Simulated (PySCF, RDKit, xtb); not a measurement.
# CHGaN+: from the formula to a structure, part 3 of 3

Only the formula CHGaN+ is given (charge +1). Aim: find the structure of lowest free energy at 298.15 K, then its properties.

xtb, the unnamed code and PySCF; isolated molecules. Earlier steps stand in the parts before.

**14. Electronic excitations (TD-PBE0/def2-SVPD)**

An in-house driver calls PySCF's response routines at TD-PBE0/def2-SVPD; it has no typed input.

Standard output:

```text
coarse grid: 20192 points
cycle   1  E = -2017.3353533008  dE = -2.001e-01  |g| = 4.438e-01  |ddm| = 2.811e+00
cycle   2  E = -2017.2789324037  dE =  5.642e-02  |g| = 7.201e-01  |ddm| = 1.389e+00
cycle   3  E = -2017.3629209375  dE = -8.399e-02  |g| = 1.911e-01  |ddm| = 6.251e-01
cycle   4  E = -2017.3700758707  dE = -7.155e-03  |g| = 1.883e-02  |ddm| = 1.690e-01
cycle   5  E = -2017.3701482578  dE = -7.239e-05  |g| = 2.378e-03  |ddm| = 2.383e-02
cycle   6  E = -2017.3701496020  dE = -1.344e-06  |g| = 8.062e-04  |ddm| = 5.177e-03
final grid: 40864 points
cycle   7  E = -2017.3701575703  dE = -4.658e-08  |g| = 7.242e-04  |ddm| = 1.912e-03
cycle   8  E = -2017.3701575504  dE =  1.991e-08  |g| = 8.182e-04  |ddm| = 1.441e-03
cycle   9  E = -2017.3701576559  dE = -1.055e-07  |g| = 3.017e-04  |ddm| = 7.613e-04
cycle  10  E = -2017.3701576763  dE = -2.039e-08  |g| = 2.688e-05  |ddm| = 2.570e-04
cycle  11  E = -2017.3701576764  dE = -1.014e-10  |g| = 1.547e-06  |ddm| = 2.536e-05
converged SCF energy = -2017.3701576764

Static polarisability (au): isotropic 38.753, principal 31.197 31.197 53.867

Singlet excitations
state   eV       nm        f      main configurations
  1   6.5858    188.3   0.17819   H->L 0.84, H->L+1 0.11
  2   6.5858    188.3   0.17819   H->L+1 0.84, H->L 0.11
  3   7.5028    165.3   0.00000   H-1->L+1 0.37, H-2->L 0.37, H-1->L+3 0.10
  4   7.6579    161.9   0.00000   H-2->L+1 0.42, H-1->L 0.42
  5   7.6579    161.9   0.00000   H-2->L 0.42, H-1->L+1 0.42
  6   8.2221    150.8   0.01558   H-1->L 0.43, H-2->L+1 0.43
  7   8.2829    149.7   0.11203   H->L+3 0.94
  8   8.2829    149.7   0.11207   H->L+4 0.94

Triplet excitations (Tamm-Dancoff, eV): 4.5117 4.5117 6.1635
```

Wall time 11 s (2 threads of AMD EPYC, shared host); peak memory 0.3 GiB.

The roots found:

| excited state | energy (eV) | strength |
| --- | --- | --- |
| 1 | 6.586 | 0.1782 |
| 2 | 6.586 | 0.1782 |
| 3 | 7.503 | 0.0000 |
| 4 | 7.658 | 0.0000 |
| 5 | 7.658 | 0.0000 |
| 6 | 8.222 | 0.0156 |
| 7 | 8.283 | 0.1120 |
| 8 | 8.283 | 0.1121 |

**15. NMR shieldings (GIAO PBE0/pcSseg-1)**

An in-house driver calls PySCF's response routines at GIAO PBE0/pcSseg-1; it has no typed input.

Standard output:

```text
coarse grid: 20192 points
cycle   1  E = -2017.4016228320  dE = -2.304e-01  |g| = 9.020e-01  |ddm| = 1.723e+00
cycle   2  E = -2017.3312002409  dE =  7.042e-02  |g| = 1.096e+00  |ddm| = 1.270e+00
cycle   3  E = -2017.4499096162  dE = -1.187e-01  |g| = 3.195e-01  |ddm| = 5.748e-01
cycle   4  E = -2017.4707924069  dE = -2.088e-02  |g| = 6.704e-02  |ddm| = 1.798e-01
cycle   5  E = -2017.4715312209  dE = -7.388e-04  |g| = 3.417e-03  |ddm| = 2.944e-02
cycle   6  E = -2017.4715327875  dE = -1.567e-06  |g| = 8.444e-04  |ddm| = 3.933e-03
final grid: 40864 points
cycle   7  E = -2017.4715327588  dE = -7.515e-08  |g| = 6.199e-04  |ddm| = 9.690e-04
cycle   8  E = -2017.4715327819  dE = -2.304e-08  |g| = 5.342e-04  |ddm| = 7.321e-04
cycle   9  E = -2017.4715328393  dE = -5.743e-08  |g| = 1.758e-04  |ddm| = 3.544e-04
cycle  10  E = -2017.4715328456  dE = -6.319e-09  |g| = 1.731e-05  |ddm| = 8.374e-05
cycle  11  E = -2017.4715328457  dE = -5.366e-11  |g| = 4.382e-06  |ddm| = 1.397e-05
converged SCF energy = -2017.4715328457

GIAO shielding tensors (ppm)
atom      isotropic    diamagn.    paramagn.     s11        s22        s33       span
  0 C       73.367     259.321    -185.955    -29.004    -29.001    278.104    307.108
  1 Ga    2455.418    2633.250    -177.832   2364.724   2364.730   2636.799    272.075
  2 N        9.127     335.539    -326.412   -159.282   -159.280    345.944    505.225
  3 H       27.226      26.212       1.014     22.258     22.258     37.162     14.905
```

It took 6.9 s on 2 threads of AMD EPYC, shared host; peak memory 0.28 GiB.

Isotropic shieldings (absolute, not shifts):

| atoms | shielding (ppm) |
| --- | --- |
| C1 | 73.4 |
| Ga2 | 2455.4 |
| N3 | 9.1 |
| H4 | 27.23 |

**16. One electron fewer at the same geometry (PBE0/def2-TZVPD)**

The input, run.py:

```python
from pyscf import gto, dft

system = gto.M(
    atom=[
    ('C', (-2.084348, 0.218152, 0.822970)),
    ('Ga', (-3.441350, -2.528357, 2.604113)),
    ('N', (-2.525156, -0.670808, 1.401198)),
    ('H', (-1.668683, 1.056324, 0.278010)),
],
    max_memory=3720,
    verbose=3,
    spin=1,
    basis='def2-tzvpd',
    charge=2,
)

myscf = dft.UKS(system)
myscf.xc = 'pbe0'
myscf = myscf.density_fit(auxbasis='def2-universal-jkfit')
myscf.conv_tol = 1e-09
myscf.grids.level = 3
myscf.max_cycle = 100
myscf.kernel()
if not myscf.converged:
    myscf = myscf.newton().run(myscf.mo_coeff, myscf.mo_occ)
for _ in range(3):
    mo, _, stable, _ = myscf.stability(return_status=True)
    if stable:
        break
    myscf.kernel(myscf.make_rdm1(mo, myscf.mo_occ))

e_final = myscf.e_tot
print(f'total energy: {e_final:.8f} hartree')
```

Command:

```sh
$ OMP_NUM_THREADS=2 python run.py
```

Standard output:

```text
WARN: HOMO -0.295823548609754 >= LUMO -0.295823548609754

converged SCF energy = -2017.10028943102  <S^2> = 0.75706343  2S+1 = 2.007051
<class 'pyscf.df.df_jk.DFUKS'> wavefunction is stable in the internal stability analysis
total energy: -2017.10028943 hartree
```

Wall time 2.1 min (2 threads of AMD EPYC, shared host); peak memory 0.54 GiB.

**17. One electron more at the same geometry (PBE0/def2-TZVPD)**

The input, job.py:

```python
from pyscf import gto, dft

molecule = gto.M(
    atom='C -2.084348 0.218152 0.822970; Ga -3.441350 -2.528357 2.604113; N -2.525156 -0.670808 1.401198; H -1.668683 1.056324 0.278010',
    spin=1,
    max_memory=3720,
    basis='def2-tzvpd',
    verbose=3,
    charge=0,
)

mf = dft.UKS(molecule, xc='pbe0')
mf = mf.density_fit(auxbasis='def2-universal-jkfit')
mf.max_cycle = 100
mf.conv_tol = 1e-09
mf.grids.level = 3
mf.kernel()
if not mf.converged:
    mf = mf.newton().run(mf.mo_coeff, mf.mo_occ)
for _ in range(3):
    mo, _, stable, _ = mf.stability(return_status=True)
    if stable:
        break
    mf.kernel(mf.make_rdm1(mo, mf.mo_occ))

e_final = mf.e_tot
print('E = %.10f Eh' % e_final)
```

Command:

```sh
$ OMP_NUM_THREADS=2 python job.py
```

Standard output:

```text
WARN: HOMO -0.0737138163766227 >= LUMO -0.0737138163766227

converged SCF energy = -2017.90830127205  <S^2> = 0.75504737  2S+1 = 2.005041
<class 'pyscf.df.df_jk.DFUKS'> wavefunction is stable in the internal stability analysis
E = -2017.9083012720 Eh
```

It took 1.7 min on 2 threads of AMD EPYC, shared host; peak memory 0.54 GiB.

**18. The triplet at the same geometry (PBE0/def2-TZVPD)**

The input, calc.py:

```python
from pyscf import gto, dft

mol = gto.M(
    atom=[
    ('C', (-2.084348, 0.218152, 0.822970)),
    ('Ga', (-3.441350, -2.528357, 2.604113)),
    ('N', (-2.525156, -0.670808, 1.401198)),
    ('H', (-1.668683, 1.056324, 0.278010)),
],
    charge=1,
    basis='def2-tzvpd',
    verbose=3,
    max_memory=3720,
    spin=2,
)

mf = dft.UKS(mol, xc='pbe0')
mf = mf.density_fit(auxbasis='def2-universal-jkfit')
mf.grids.level = 3
mf.conv_tol = 1e-09
mf.max_cycle = 100
mf.kernel()
if not mf.converged:
    mf = mf.newton().run(mf.mo_coeff, mf.mo_occ)
for _ in range(3):
    mo, _, stable, _ = mf.stability(return_status=True)
    if stable:
        break
    mf.kernel(mf.make_rdm1(mo, mf.mo_occ))

etot = mf.e_tot
print('Final energy', etot)
```

Command:

```sh
$ OMP_NUM_THREADS=2 python calc.py
```

Standard output:

```text
WARN: HOMO -0.0737138163766227 >= LUMO -0.295823548609754

WARN: HOMO -0.412400566773229 >= LUMO -0.510320221972715

WARN: HOMO -0.372935666968772 >= LUMO -0.476240317517338

WARN: HOMO -0.366320036553944 >= LUMO -0.453757579909045

WARN: HOMO -0.366431048178924 >= LUMO -0.440032647131623

WARN: HOMO -0.366744522182735 >= LUMO -0.436219001229389

WARN: HOMO -0.368412042568885 >= LUMO -0.436560256414843

WARN: HOMO -0.368431947902145 >= LUMO -0.436359469199864

WARN: HOMO -0.368401417649984 >= LUMO -0.436234619532307

WARN: HOMO -0.368429123304864 >= LUMO -0.436270794463347

WARN: HOMO -0.368425711265317 >= LUMO -0.436264728899395

WARN: HOMO -0.368417084663001 >= LUMO -0.436253137876903

WARN: HOMO -0.368418503153755 >= LUMO -0.436256332365772

WARN: HOMO -0.368417723919904 >= LUMO -0.436255349495859

converged SCF energy = -2017.55100073867  <S^2> = 2.0016142  2S+1 = 3.0010759
<class 'pyscf.df.df_jk.DFUKS'> wavefunction is stable in the internal stability analysis
Final energy -2017.5510007386706
```

Wall time 1.9 min (2 threads of AMD EPYC, shared host); peak memory 0.54 GiB.

**19. Stability of the closed-shell solution (PBE0/def2-SVP)**

The input, input.xyz:

```xyz
4

C     -2.084348     0.218152     0.822970
Ga    -3.441350    -2.528357     2.604113
N     -2.525156    -0.670808     1.401198
H     -1.668683     1.056324     0.278010
```

The input, input.py:

```python
from pyscf import gto, dft

mol = gto.Mole()
mol.atom = 'input.xyz'
mol.basis = 'def2-svp'
mol.verbose = 3
mol.charge = 1
mol.max_memory = 3720
mol.build()

mf = dft.RKS(mol, xc='pbe0')
mf = mf.density_fit(auxbasis='def2-universal-jkfit')
mf.grids.level = 3
mf.max_cycle = 100
mf.kernel()
if not mf.converged:
    mf = mf.newton().run(mf.mo_coeff, mf.mo_occ)

energy = mf.e_tot
print('Final energy', energy)
mo_i, mo_e, stable_i, stable_e = mf.stability(internal=True, external=True, return_status=True)
print('stable: internal', stable_i, 'external', stable_e)
```

Command:

```sh
$ OMP_NUM_THREADS=2 python input.py
```

Standard output:

```text
converged SCF energy = -2017.36661671577
Final energy -2017.3666167157726
<class 'pyscf.df.df_jk.DFRKS'> wavefunction is stable in the internal stability analysis
<class 'pyscf.df.df_jk.DFRKS'> wavefunction is stable in the real -> complex stability analysis
<class 'pyscf.df.df_jk.DFRKS'> wavefunction is stable in the RHF/RKS -> UHF/UKS stability analysis
stable: internal True external True
```

It took 34 s on 2 threads of AMD EPYC, shared host; peak memory 0.35 GiB.

**20. What came out**

The summary covers parts 1 to 3.

```
                                           quantity                                                                                                                             value
                             lowest structure found                                                                                                           [CH][N].[Ga] ‡, singlet
                                      next finalist                                                                                [C][NH].[Ga] ‡, singlet, 13.5 kcal/mol higher in G
          share at equilibrium, among the finalists                                                                                                                           100.0 %
                                             funnel  26 starts, 10 minima at GFN2-xTB from these starts (13 with those found later), 6 screening runs, 1 rescued, 4 relaxed, 2 ranked
              lowest excitation (TD-PBE0/def2-SVPD)                                                                                                               6.59 eV (f = 0.178)
lowest triplet excitation, same level, Tamm-Dancoff                                                                                                                           4.51 eV
```

What this shows: The lowest structure found is `[CH][N].[Ga]` ‡. The margin of 13.5 kcal/mol over the next finalist is beyond the usual error of the last level; it says nothing of structures that weren't ranked. PBE0-D3(BJ)/pcseg-1, HF/def2-TZVPP and MP2/def2-TZVPP already put its bonding pattern lowest among the structures in one piece. 2 minima inside the window were never screened. Lowest found is not proven lowest: the search is finite, and each finalist counts with one conformer.

‡ marks the bonded skeleton alone, with all bonds drawn single: no Lewis structure was assigned that passes a check against the bond lengths.
